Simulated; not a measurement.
# Ga2AsP (ordered alloy on rocksalt lattice): optical response by level, part 2 of 2

Aim: the dielectric function of Ga2AsP (ordered alloy on rocksalt lattice) in the independent-particle picture, and how it depends on the functional. The runs, in order: optics with PBE on 6×6×6; optics with r2SCAN on 6×6×6.

Plane waves, PAW; no local fields, no excitons. The steps go on from the part before.

## Step 3: Optics, r2SCAN

input.yaml

```yaml
crystal:
  lattice:
    - [1.8336328587, 1.0586484246, 6.1219575958]
    - [-1.8336328587, 1.0586484246, 6.1219575958]
    - [0.0, -2.1172968491, 6.1219575958]
  atoms:
    - { symbol: P, position: [1.0, 0.0, 0.0] }
    - { symbol: As, position: [0.5, 0.5, 0.5] }
    - { symbol: Ga, position: [0.2556345104, 0.2556345104, 0.2556345104] }
    - { symbol: Ga, position: [0.7443654896, 0.7443654896, 0.7443654896] }
kpoints:
  mp_grid: { grid: [6, 6, 6] }
hamiltonian:
  xc: r2scan
scf:
  occupations: { method: fermi_dirac, width: 0.02 }
output:
  optics:
    e_range: [0, 12]
    de: 0.05
    sigma: 0.1
    bands: { spectra_wanted_up_to: 12 }
  write_density: true
  write_potential: true
  elf: true
  volumetric_format: npy
```

Started as:

```bash
$ dft run input.yaml --threads 4 --pin off --max-ram 3686MiB --backend cpu --events-out ev --progress --plain --runs-dir out
```

The program printed:

```text
Warning: RAYON_NUM_THREADS=4 ignored (pool sized by the plan → 4); use --threads N
basis.fft_grid_basis auto: the FFT boxes are laid along the combinations [[1, -1, 0], [0, 1, 0], [0, -1, 1]] of the cell's own vectors, 3.667, 6.478 and 3.667 Å long. The dense box has 27×48×27 points. Along the cell's own vectors, as sized, it would have 48×48×48, 3.16 times as many. Of the 12 symmetry operations that the crystal satisfies within crystal.symmetry.tolerance (time reversal apart; of a slab, those that keep its plane) the dense box along the cell's own vectors carries 12, and the one as laid loses 8 of those. basis.fft_grid_basis: typed keeps the cell's own vectors: state it where this run's energies or levels are differenced outside the engine with another run's, or held beside a run that keeps those vectors. Those combinations have planes normal to reciprocal vector 3, as the cell's own vectors have. Each planar average written beside output.write_density, output.write_potential has a row for each plane of the box: 27. The volumetric files lie along those combinations, not along the cell's own vectors: a cube or XSF file states them, and fields.json those of NumPy files.
Engine: dft, aarch64-unknown-linux-gnu
Pseudopotentials: kind: paw
Pseudopotential: P, paw, valence charge 5, recommended cutoff 500 eV (meta_gga), P.paw
Pseudopotential: As, paw, valence charge 15, recommended cutoff 500 eV (meta_gga), As.paw
Pseudopotential: Ga, paw, valence charge 13, recommended cutoff 500 eV (meta_gga), Ga.paw
Functional definition: r2SCAN
  parameter k0 = 0.174
  parameter k1 = 0.065
  parameter a1 = 4.9479
  exchange = r2scan_x(k0 = k0, k1 = k1, a1 = a1)
  correlation = r2scan_c
Crystal: 4 atoms, lattice volume = 71.303 Å³
Basis set: ecut = 500 eV, 1811 PW (Γ), FFT grids on a1−a2, a2, −a2+a3, exchange–correlation on 108×192×108 points (64 copies of the dense FFT grid, shifted against one another)
Bands: 28, of which v1, the nominal top of the filled ones, is band 23 counted from 1 (22 counted from 0)
Symmetry: 12 space group operations
Space group: R-3m (ITA 166), of the structure as read, at distance tolerance 4.1e-5 Å
k-points: 32 of 216
Non-local potential: P, projectors of the file, l = 0: 2, l = 1: 2, l = 2: 2
Non-local potential: As, projectors of the file, l = 0: 2, l = 1: 2, l = 2: 3, l = 3: 1
Non-local potential: Ga, projectors of the file, l = 0: 2, l = 1: 2, l = 2: 3, l = 3: 1
PAW form: soft (Blöchl's): semilocal exchange-correlation on the pseudo side does not see the compensation charge
PAW frozen core: P, regenerated for the run's functional (the file was generated under x = pbe(κ = 0.804, μ = 0.2195149727645171), c = pbe(β = 0.06672455060314922))
PAW frozen core: As, regenerated for the run's functional (the file was generated under x = pbe(κ = 0.804, μ = 0.2195149727645171), c = pbe(β = 0.06672455060314922))
PAW frozen core: Ga, regenerated for the run's functional (the file was generated under x = pbe(κ = 0.804, μ = 0.2195149727645171), c = pbe(β = 0.06672455060314922))
PAW one-centre angular grid: P, 302 points (default); XC on 160 Gauss nodes
PAW one-centre angular grid: As, 590 points (default); XC on 160 Gauss nodes
PAW one-centre angular grid: Ga, 590 points (default); XC on 160 Gauss nodes
Initial density: superposition of atomic densities (neutral atoms: chi_scale 0, normalization atom), corrected by the library's trained network
Initial wavefunctions: pseudopotential atomic-orbital guess
Functional: x = r2scan, c = r2scan; τ floored in thin density (d = 2e-4 eV/Å³)
SCF iter   1: F=—  HF=-13204.404626 eV  |F-HF|=—  |Δ(HF+E_count)|=         —  Δρ=8.36e-3  dr2=2.33e-2  dr2_τ=6.64e-3  ethr=1.77e-3  ⟨swp⟩=6.4  Hψ=3996  notcnv=0
preconditioner: auto → Kerker (q_TF=auto, 2.536 Å⁻¹)  [metal: Δε(μ)=0.025 eV  Ē_g=14.880 eV  σ=0.020 eV  W_gap=0.30  n_scr=22 (ndim 8)  ℏωp=26.4 eV  f_vac=0.000  D(μ)=1.69/eV (n_scr^D=10)]
SCF iter   2: F=—  HF=-13204.453639 eV  |F-HF|=—  |Δ(HF+E_count)|=   4.90e-2  Δρ=2.67e-3  dr2=4.56e-3  dr2_τ=1.24e-4  ethr=5.07e-5  ⟨swp⟩=3.0  Hψ=2150  notcnv=0  defer=19
preconditioner: auto → Resta (q_TF=auto, 2.536 Å⁻¹)  ε∞=4.2  [insulator: Δε(μ)=0.072 eV  Ē_g=14.746 eV  σ=0.020 eV  W_gap=0.58  n_scr=22 (ndim 8)  ℏωp=26.4 eV  f_vac=0.000  D(μ)=1.22/eV (n_scr^D=2)  ε∞_Penn≈4.2]
SCF iter   3: F=—  HF=-13204.453105 eV  |F-HF|=—  |Δ(HF+E_count)|=   5.34e-4  Δρ=2.04e-3  dr2=1.82e-3  dr2_τ=1.48e-5  ethr=9.90e-6  ⟨swp⟩=2.0  Hψ=1592  notcnv=0  defer=19
SCF iter   4: F=—  HF=-13204.453198 eV  |F-HF|=—  |Δ(HF+E_count)|=   9.26e-5  Δρ=3.98e-4  dr2=9.21e-5  dr2_τ=2.53e-6  ethr=3.97e-6  ⟨swp⟩=2.2  Hψ=1207  notcnv=0  defer=19
SCF iter   5: F=—  HF=-13204.453203 eV  |F-HF|=—  |Δ(HF+E_count)|=   5.38e-6  Δρ=8.91e-5  dr2=6.12e-6  dr2_τ=3.10e-7  ethr=2.00e-7  ⟨swp⟩=2.0  Hψ=1599  notcnv=0  defer=19
SCF iter   6: F=—  HF=-13204.453203 eV  |F-HF|=—  |Δ(HF+E_count)|=   2.37e-7  Δρ=3.94e-5  dr2=1.01e-6  dr2_τ=4.47e-8  ethr=1.33e-8  ⟨swp⟩=2.1  Hψ=1609  notcnv=0  defer=19
SCF iter   7: F=—  HF=-13204.453202 eV  |F-HF|=—  |Δ(HF+E_count)|=   3.86e-7  Δρ=9.83e-6  dr2=8.51e-8  dr2_τ=4.71e-9  ethr=2.20e-9  ⟨swp⟩=2.0  Hψ=1608  notcnv=0  defer=19
SCF iter   8: F=—  HF=-13204.453202 eV  |F-HF|=—  |Δ(HF+E_count)|=   3.69e-8  Δρ=2.84e-6  dr2=5.36e-9  dr2_τ=1.32e-10  ethr=1.85e-10  ⟨swp⟩=2.0  Hψ=1127  notcnv=0  defer=19
SCF iter   9: F=—  HF=-13204.453202 eV  |F-HF|=—  |Δ(HF+E_count)|=   3.88e-9  Δρ=5.13e-7  dr2=1.67e-10  dr2_τ=3.96e-12  ethr=1.17e-11  ⟨swp⟩=2.0  Hψ=1447  notcnv=0  defer=19
SCF iter  10: F=—  HF=-13204.453202 eV  |F-HF|=—  |Δ(HF+E_count)|=  5.82e-11  Δρ=1.07e-7  dr2=1.15e-11  dr2_τ=6.71e-13  ethr=1.00e-12  ⟨swp⟩=2.0  Hψ=1062  notcnv=0  defer=19
SCF iter  11: F=-13204.453202 eV  HF=-13204.453202 eV  |F-HF|=1.82e-12  |Δ(HF+E_count)|=  7.28e-12  Δρ=2.36e-8  dr2=3.92e-13  dr2_τ=6.51e-15  ethr=1.00e-12  ⟨swp⟩=6.2  Hψ=2677  notcnv=0
SCF 1 converged in 11 iterations: F = -13204.453202 eV  dr2 = 3.92e-13
NSCF: frozen V_eff on 32 k-points
Optics k sum: 0 of 32 k-points
[...]
output.optics: what the bands over the 48 summed would add to eps1, eps2 and the energy-loss function is held between a lower and an upper bound (7 Lanczos steps). eps1, eps2 and their loss function (loss_summed_bands) are given on every row as the summed bands alone make them. Along an axis, on a row where the two bounds hold the loss function to about 1 % of the greater of itself and 0.5 % of |1/eps|, its cell (loss_completed) is given, with the completed eps1 and eps2 that it is formed of (a cell that is left empty reads nan in the table and null in the record). The two bounds hold it so along every axis on all 240 rows up to 12.000 eV. The run works to bound the rows up to 12.000 eV and no higher ones: a peak of the loss function over that energy may be left empty with no warning. To have the run work for it, set output.optics.bands.spectra_wanted_up_to to a higher energy. perfect_screening_sum, loss_f_sum_n_eff and, beside carriers, perfect_screening_limit are those of loss_summed_bands: over the bounded function the two sums would run over rows that are not all bounded, and lack what the bands left out lay past the top of the energy grid. Bounded is said of the bands left out alone, which are those that the basis at basis.ecutwfc holds: it says nothing of that cutoff, of the k-point mesh, of what the sum inside its cells errs by (eps2_relative_error), of the factors of all_electron_strengths, nor of how far the SCF is converged. The bands left out are taken at the k-points, and what their mean over the points' cells stands off that by is in neither bound: the run's estimate of it, which the test of a row counts in, is 0.02 % of |eps| at the most among the values given; where the mean stood off by over 0.5 % the points' spread read 0.1 to 3 times that
SCF converged after 11 iterations
Free energy (F): -13204.453202 eV
Harris-Foulkes:  -13204.453202 eV  (|F-HF|=1.82e-12)
Internal energy: -13204.451388 eV  (E = F + TS)
E sigma→0 (E₀):  -13204.452295 eV
Entropy (-TS):   -0.001814 eV (-0.454 meV/atom)
Fermi energy:    10.050513 eV
--- Per-component energies (eV) ---
  E_band       = -291.523520
  E_kinetic    = 403.195803
  E_local      = -5521.133432  (includes V_loc(G=0)·N_el)
  E_nonlocal   = 216.881298
  E_hartree    = 2750.679835
  E_xc         = -257.295624
  E_vxc        = -268.418415  (∫ρ·V_xc dr)
  E_paw        = -6430.737028  (= ΣΔE_a)
  E_vpaw       = -636.945091  (= ΣTr[D̂ρ^β])
  E_aug_tail   = -0.000085  (compensation charges beyond the density's cutoff)
  E_vtau       = 13.536715  (kinetic-family band-sum trace: ∫τ·v_τ [+ j·A + Jᵃ·Aᵃ] dr)
  E_ewald      = -4363.187766
  E_core_change = -2.854390  (= ΣΔE_core)
  E_smearing   = -0.001814  (= −TS)
  E_closure    = -0.000000  (closes the sum)
  Σ components = -13204.453202   (vs F -13204.453202, Δ=0.00e0)
--- Band table (eV; the first three rows and the last of 32) ---
  k-point 0: bands = ["-26.0447", "-26.0447", "-26.0102", "-26.0102", "-25.9934", "-5.2810", "-5.2810", "-5.2399", "-5.2399", "-5.2226", "-5.2126", "-5.2125", "-5.2125", "-5.1695", "-5.1695", "-3.9083", "-1.2930", "1.8349", "9.8212", "9.8212", "9.8255", "10.6617", "10.6617", "11.4079", "13.3416", "13.3416", "13.6304", "15.6078"]
  k-point 1: bands = ["-26.0448", "-26.0437", "-26.0107", "-26.0103", "-25.9929", "-5.3200", "-5.2708", "-5.2590", "-5.2393", "-5.2180", "-5.2100", "-5.2044", "-5.2026", "-5.1817", "-5.1684", "-3.5125", "-0.9841", "2.2933", "7.4565", "7.9591", "9.1864", "9.6551", "9.9415", "11.8799", "13.4496", "14.6620", "15.2637", "15.7317"]
  k-point 2: bands = ["-26.0449", "-26.0415", "-26.0116", "-26.0105", "-25.9917", "-5.3811", "-5.3156", "-5.2575", "-5.2385", "-5.2249", "-5.2092", "-5.1883", "-5.1799", "-5.1783", "-5.1626", "-2.3544", "-0.3414", "3.2427", "4.8632", "5.3249", "8.3211", "8.9335", "9.0328", "10.6311", "11.3003", "15.7215", "16.3048", "16.6176"]
  k-point 31: bands = ["-26.0448", "-26.0448", "-26.0102", "-26.0102", "-25.9934", "-5.2657", "-5.2657", "-5.2535", "-5.2535", "-5.2211", "-5.2108", "-5.2024", "-5.2024", "-5.1813", "-5.1813", "-3.0525", "-2.9596", "5.1241", "5.3162", "9.7748", "9.7748", "10.5023", "10.5023", "13.4833", "13.9331", "14.7215", "14.7215", "15.7369"]
```

It took 3.2 min on 4 threads of Arm Neoverse N1, shared host; peak memory 1.3 GiB.

From the head of optics.tsv:

```
# eps2_relative_error = 0.0029
# drude_weight_relative_error = 0.0500
# drude_damping_ev = 0e0
# drude_plasma_energy_squared_ev2(xx yy zz xy xz yz) = 58.149462 58.149462 60.666844 0.000000 0.000000 0.000000
# drude_plasma_energy_ev(xx yy zz) = 7.625579 7.625579 7.788892
# f_sum_n_eff(xx yy zz) = 18.367355 18.367355 18.358349 of n_electrons = 46.000000
# n_bands = 48
# n_bands_set_by = photon_energy
# valid_up_to_ev = 20.991100
```

The dielectric function from optics.tsv (yy equals xx), one row in 15 (narrow peaks fall between the rows):

```tsv
E (eV)	ε₂ xx	ε₂ zz	ε₁ xx	ε₁ zz
0.05	74.50	60.58	-23031.00	-24132.00
0.80	36.49	14.25	-103.07	-89.08
1.55	4.01	2.33	-6.41	-1.61
2.30	45.65	47.59	8.44	19.91
3.05	19.42	21.06	-17.91	-17.03
3.80	10.67	13.51	-11.18	-11.74
4.55	6.58	7.58	-7.89	-9.54
5.30	5.61	5.28	-4.61	-5.97
6.05	4.62	4.68	-4.66	-5.23
6.80	5.20	4.71	-3.60	-2.54
7.55	3.93	3.74	-3.97	-3.98
8.30	2.74	2.81	-3.57	-3.59
9.05	1.84	1.86	-3.01	-3.10
9.80	1.37	1.33	-2.43	-2.48
10.55	1.09	1.05	-1.92	-1.98
11.30	0.93	0.87	-1.55	-1.58
```

Tallest peaks of ε₂ (mean of the periodic axes): 109.5 at 0.15 eV, 48.8 at 2.40 eV. The bands are partly filled, so the low end hangs on the mesh and the damping.

## Step 4: The levels side by side

```csv
level,mesh,tallest peak of ε₂,time
PBE,6×6×6,129.4 at 0.20 eV,2.3 min
r2SCAN,6×6×6,109.5 at 0.15 eV,3.2 min
```

## Step 5: Outcome

The summary covers parts 1 to 2.

```
                  quantity             value
   tallest peak of ε₂, PBE  129.4 at 0.20 eV
tallest peak of ε₂, r2SCAN  109.5 at 0.15 eV
```

What this shows: The bands overlap (by 1.6 eV on the mesh), so no ε∞ is quoted there; free carriers add a Drude term, which without damping shows in ε₁ alone. For such bands the peaks and the Drude weight on a 6×6×6 mesh aren't converged.
